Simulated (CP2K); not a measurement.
# IPEA1-xTB run of CH7FOSi2 (SMILES CO[SiH](F)[SiH3]), part 2 of 2

CP2K 2026.2. The steps go on from the part before.

**3. The distorted shape at the same level**

Input file calc.inp:

```
&GLOBAL
  PROJECT calc
  RUN_TYPE ENERGY_FORCE
  PRINT_LEVEL MEDIUM
&END
&FORCE_EVAL
  METHOD Quickstep
  &DFT
    CHARGE 0
    MULTIPLICITY 1
    ! Quickstep
    &QS
      METHOD XTB
      EPS_DEFAULT 1.0E-10
      &XTB
        GFN_TYPE TBLITE
        &TBLITE
          METHOD IPEA1
        &END
        CHECK_ATOMIC_CHARGES F
      &END
    &END
    &POISSON
      PERIODIC NONE
      POISSON_SOLVER ANALYTIC
    &END
    ! SCF settings
    &SCF
      SCF_GUESS ATOMIC
      EPS_SCF 1.0E-06
      MAX_SCF 150
      ADDED_MOS 2
      &DIAGONALIZATION
        ALGORITHM STANDARD
      &END
      &MIXING
        METHOD DIRECT_P_MIXING
        ALPHA 0.4
      &END
    &END
    ! extra output
    &PRINT
      &MOMENTS
        PERIODIC F
        REFERENCE COM
        MAX_MOMENT 1
      &END
      &MO ON
        ENERGIES T
        OCCUPATION_NUMBERS T
        NDIGITS 6
        &EACH
          QS_SCF 0
        &END
        ADD_LAST NUMERIC
      &END
      &HIRSHFELD OFF
      &END
    &END
  &END
  ! atoms, cell and kinds
  &SUBSYS
    ! vacuum box
    &CELL
      ABC [angstrom] 15 13.4 15.6
      PERIODIC NONE
    &END
    &COORD
      UNIT bohr
      C     -2.9941652     0.3558827     3.0778593
      O     -1.6882719     1.1392119     0.8699052
      Si     0.8910285    -0.5181742     0.2701685
      F      0.3981029    -3.4525863     0.5896153
      Si     2.4786536     0.1054089    -3.7529413
      H     -1.9641662     0.7263616     4.8205515
      H     -4.6079687     1.7867417     3.1672585
      H     -3.6878043    -1.4950757     2.9256362
      H      2.9016631     0.1750434     2.3089297
      H      3.0877785     2.9482260    -4.0812434
      H      4.7931165    -1.3398215    -4.2445403
      H      0.6058443    -0.5226170    -5.7669037
    &END
    &TOPOLOGY
      &CENTER_COORDINATES
      &END
    &END
  &END
  ! extra output
  &PRINT
    &FORCES ON
    &END
  &END
&END
```

On the command line:

```console
$ OMP_NUM_THREADS=1 cp2k.psmp -i calc.inp > calc.out 2>&1
```

Output:

```text
CP2K| version string:                                       CP2K version 2026.2
 CP2K| Input file name                                                  calc.inp

 GLOBAL| Basis set file name                                           BASIS_SET
 GLOBAL| Potential file name                                           POTENTIAL
 GLOBAL| Coordinate file name                                      __STD_INPUT__
 GLOBAL| Method name                                                        CP2K
 GLOBAL| Project name                                                       calc
 GLOBAL| Run type                                                   ENERGY_FORCE
 GLOBAL| FFT library                                                       FFTW3
 GLOBAL| Diagonalization library                                       ScaLAPACK
 GLOBAL| Global print level                                               MEDIUM
 GLOBAL| Total number of message passing processes                             1
 GLOBAL| Number of threads for this process                                    1
 GLOBAL| CPU model name                                                  UNKNOWN

 CELL| Volume [angstrom^3]:                                          3135.600000
 CELL| Vector a [angstrom]:      15.000     0.000     0.000   |a| =    15.000000
 CELL| Vector b [angstrom]:       0.000    13.400     0.000   |b| =    13.400000
 CELL| Vector c [angstrom]:       0.000     0.000    15.600   |c| =    15.600000
 CELL| Angle (b,c), alpha [degree]:                                    90.000000
 CELL| Angle (a,c), beta  [degree]:                                    90.000000
 CELL| Angle (a,b), gamma [degree]:                                    90.000000
 CELL| Numerically orthorhombic:                                             YES
 CELL| Periodicity                                                          NONE

 GENERATE|  Preliminary Number of Bonds generated:                             0
 GENERATE|  Achieved consistency in connectivity generation.

                  #####   #####        #     #   #     #       #
                 #     # #     #      #    ##### #     #   # #####  ####
                 #     # #           #       #   ###   #       #   #    #
                 #     #  #####     #        #   #  #  #   #   #   ######
                 #   # #       #   #         #   #   # #   #   #   #
                 #    #  #     #  #          #   #  #  # # #   #    #   #
                  #### #  #####  #           #   ###   ##  #   #     ###

                                   IPEA1-xTB
                                 Version 0.0

 xTB| Parameter file                                             xTB1_parameters
 xTB| Basis expansion STO-NG                                                   6
 xTB| Basis expansion STO-NG for Hydrogen                                      4
 xTB| Repulsive pair potential accuracy                               0.1000E-09
 xTB| Repulsive enhancement factor                                      0.000000
 xTB| Halogen interaction potential                                            T
 xTB| Halogen interaction potential cutoff radius                         20.000
 xTB| Nonbonded interactions                                                   F
 xTB| vdW potential type:                                              DFTD3(BJ)
 xTB| D3 Dispersion: Parameter                                         dftd3.dat
 xTB| Huckel constants ks kp kd                        1.850     2.250     2.000
 xTB| Huckel constants ksp k2sh                                  2.080     2.850
 xTB| Mataga-Nishimoto exponent                                            2.000
 xTB| Repulsion potential exponent                                         1.500
 xTB| Coordination number scaling kcn(s) kcn(p) kc     0.006    -0.003    -0.005
 xTB| Electronegativity scaling                                           -0.007
 xTB| Halogen potential scaling kxr kx2                          1.300     0.440
 xTB| SCC mixer:                                                       AUTO
 xTB| tblite accuracy:                                                 1.000E+00
 xTB| tblite SCC mixer damping:                                            0.400
 xTB| tblite SCC mixer iterations:                                           250
 xTB| tblite SCC mixer memory:                                               250
 xTB| tblite SCC mixer solver:                                         GVD
 xTB| tblite SCC mixer omega0:                                         1.000E-02
 xTB| tblite SCC mixer min weight:                                     1.000E+00
 xTB| tblite SCC mixer max weight:                                     1.000E+05
 xTB| tblite SCC mixer weight factor:                                  1.000E-02

 ATOMIC KIND INFORMATION

  1. Atomic kind: C                                     Number of atoms:       1

     Orbital Basis Set                                                 C _STO-9G

       Number of orbital shell sets:                                           3
       Number of orbital shells:                                               3
       Number of primitive Cartesian functions:                               21
       Number of Cartesian basis functions:                                    5
       Number of spherical basis functions:                                    5
       Norm type:                                                              3

     AE Potential information for                                         Carbon
       Gaussian exponent of the core charge distribution:               3.373250
       Electronic configuration (s p d ...):                       2   2   0   0

[... 117 lines left out ...]
 POISSON| Solver                                                        ANALYTIC
 POISSON| Periodicity                                                       NONE

 Extrapolation method: initial_guess

 Number of electrons:                                                         32
 Number of occupied orbitals:                                                 16
 Number of molecular orbitals:                                                47

 Number of orbital functions:                                                 47
 Number of independent orbital functions:                                     47

 SCF WAVEFUNCTION OPTIMIZATION

  Step     Update method      Time    Convergence         Total energy    Change
  ------------------------------------------------------------------------------
     1 TBLite/Diag 0.40E+00    0.0     1.20197061       -19.7206399040 -1.97E+01
     2 TBLite/Diag 0.40E+00    0.0     1.36834822       -18.5132658500  1.21E+00
     3 TBLite/Diag 0.40E+00    0.0     0.62057591       -20.1552113805 -1.64E+00
     4 TBLite/Diag 0.40E+00    0.0     0.08461293       -20.3210506466 -1.66E-01
     5 TBLite/Diag 0.40E+00    0.0     0.06244636       -20.4119811651 -9.09E-02
     6 TBLite/Diag 0.40E+00    0.0     0.03628589       -20.4398997285 -2.79E-02
     7 TBLite/Diag 0.40E+00    0.0     0.04881416       -20.4492635715 -9.36E-03
     8 TBLite/Diag 0.40E+00    0.0     0.00982885       -20.4496138257 -3.50E-04
     9 TBLite/Diag 0.40E+00    0.0     0.00153435       -20.4496168939 -3.07E-06
    10 TBLite/Diag 0.40E+00    0.0     0.00094035       -20.4496202964 -3.40E-06
    11 TBLite/Diag 0.40E+00    0.0     0.00042083       -20.4496202377  5.87E-08
    12 TBLite/Diag 0.40E+00    0.0     0.00040248       -20.4496203456 -1.08E-07
    13 TBLite/Diag 0.40E+00    0.0     0.00013649       -20.4496205478 -2.02E-07
    14 TBLite/Diag 0.40E+00    0.0     0.00003069       -20.4496205582 -1.04E-08
    15 TBLite/Diag 0.40E+00    0.0     0.00000938       -20.4496205588 -5.63E-10
    16 TBLite/Diag 0.40E+00    0.0     0.00000116       -20.4496205588 -1.10E-11
    17 TBLite/Diag 0.40E+00    0.0     0.00000033       -20.4496205588 -6.54E-13

  *** SCF run converged in    17 steps ***

  Core Hamiltonian energy:                                    -20.62238929830168
  Repulsive potential energy:                                   0.15352115978866
  Electrostatic energy:                                         0.02307062291147
  Self-consistent dispersion energy:                            0.00000000000000
  Non-self consistent dispersion energy:                       -0.00382304317244
  Correction for halogen bonding:                               0.00000000000000
  Electronic entropic energy:                                  -0.00000000000000
  Fermi energy:                                                -0.29862458179585

  Total energy:                                               -20.44962055877399
  Total energy (extrapolated to T->0):                        -20.44962055877399

 MULLIKEN POPULATION ANALYSIS

  # Atom   Element   Kind        Atomic population                    Net charge
       1     C          1                 3.959738                      0.040262
       2     O          2                 6.252477                     -0.252477
       3     Si         3                 3.679082                      0.320918
[... 8 lines of this table left out ...]
      12     H          5                 1.046819                     -0.046819
 # Total charge                          32.000000                     -0.000000

 TB_DIPOLE| Dipole type                                             non-periodic
 TB_DIPOLE| Ref. Point [Bohr]      14.44655853      12.43810374      14.88097068
 TB_DIPOLE| Moment [a.u.]          -0.08850342       0.07130232       0.41450690
 TB_DIPOLE| Moment [Debye]         -0.22495323       0.18123240       1.05357136
 TB_DIPOLE| Derivative [a.u.]       0.00000000       0.00000000       0.00000000

 MO| EIGENVALUES AND OCCUPATION NUMBERS
 MO|
 MO|  Index      Eigenvalue [a.u.]        Eigenvalue [eV]             Occupation
 MO|      1              -1.004952             -27.346128               2.000000
 MO|      2              -0.985898             -26.827639               2.000000
 MO|      3              -0.781209             -21.257776               2.000000
[... 43 lines of this table left out ...]
 MO|     47              14.006874             381.146424               0.000000
 MO| Sum:                                                              32.000000
 MO| E(Fermi):           -0.298625 a.u.         -8.125988 eV
 MO| Band gap:            0.156303 a.u.          4.253211 eV

 ENERGY| Total FORCE_EVAL ( QS ) energy [hartree]            -20.449620558773990

 FORCES| Atomic forces [hartree/bohr]
 FORCES|   Atom     x               y               z               |f|
 FORCES|      1 -4.21161600E-02  8.66883890E-02  6.50155659E-03   9.65966767E-02
 FORCES|      2  4.55891185E-02 -3.66189265E-02 -5.27841644E-03   5.87126493E-02
 FORCES|      3  1.90576766E-02  3.83790259E-02  9.95361828E-03   4.39911262E-02
[... 9 lines of this table left out ...]
 FORCES| Sum     1.45716772E-16 -2.13370988E-16  1.16226473E-16
 FORCES| Total atomic force                                       2.83318106E-16

 MEMORY| Estimated peak process memory [MiB]                                 144

 -------------------------------------------------------------------------------
 ----                             MULTIGRID INFO                            ----
 -------------------------------------------------------------------------------
 total grid count     :          8190              cutoff [a.u.]            1.00

 -------------------------------------------------------------------------------
 -                                                                             -
 -                                T I M I N G                                  -
 -                                                                             -
 -------------------------------------------------------------------------------
 SUBROUTINE                       CALLS  ASD         SELF TIME        TOTAL TIME
                                MAXIMUM       AVERAGE  MAXIMUM  AVERAGE  MAXIMUM
 CP2K                                 1  1.0    0.003    0.003    0.058    0.058
 qs_forces                            1  2.0    0.000    0.000    0.047    0.047
 qs_energies                          1  3.0    0.000    0.000    0.040    0.040
 scf_env_do_scf                       1  4.0    0.000    0.000    0.034    0.034
 scf_env_do_scf_inner_loop           17  5.0    0.002    0.002    0.034    0.034
 qs_scf_new_mos                      17  6.0    0.000    0.000    0.028    0.028
 cp_dbcsr_plus_fm_fm_t               19  7.9    0.000    0.000    0.014    0.014
 calculate_dm_sparse                 18  7.0    0.000    0.000    0.014    0.014
 dbcsr_multiply_generic              19  8.9    0.001    0.001    0.010    0.010
 qs_init_subsys                       1  2.0    0.002    0.002    0.007    0.007
 eigensolver                         18  7.0    0.001    0.001    0.007    0.007
 copy_dbcsr_to_fm                    35  7.4    0.000    0.000    0.006    0.006
 dbcsr_complete_redistribute         73  9.2    0.004    0.004    0.005    0.005
 build_tblite_matrices                2  4.0    0.003    0.003    0.005    0.005
 rebuild_ks_matrix                   18  6.8    0.000    0.000    0.005    0.005
 -------------------------------------------------------------------------------

 -------------------------------------------------------------------------------
```

Run time: 0.3 s. Hardware: 1 thread of Arm Neoverse V1, shared host.

**4. Summary of results**

What follows sums up all 2 parts.

At IPEA1-xTB:

| quantity | value |
| --- | --- |
| first shape: total energy | -20.45574 Eh |
| first shape: dipole moment (from atomic charges alone) | 0.94 D |
| first shape: HOMO energy | -11.48 eV |
| first shape: LUMO energy | -7.20 eV |
| first shape: HOMO–LUMO gap | 4.29 eV |
| first shape: largest force on an atom | 4.976 eV/Å |
| distorted shape: total energy | -20.44962 Eh |
| distorted shape: dipole moment (from atomic charges alone) | 1.09 D |
| distorted shape: HOMO energy | -11.50 eV |
| distorted shape: LUMO energy | -7.25 eV |
| distorted shape: HOMO–LUMO gap | 4.25 eV |
| distorted shape: largest force on an atom | 4.967 eV/Å |
| energy change with the atoms displaced | 0.166 eV |

With the atoms displaced the energy rises by 0.17 eV (3.8 kcal/mol). The first shape isn't relaxed at this level, so the change isn't measured from a minimum. The largest force (first shape) is 4.98 eV/Å: the shape isn't a stationary point for this species at this level. The dipole (first shape) comes from point charges on the atoms alone, without atomic dipoles, so it is partial. The dipole (distorted shape) comes from point charges on the atoms alone, without atomic dipoles, so it is partial.
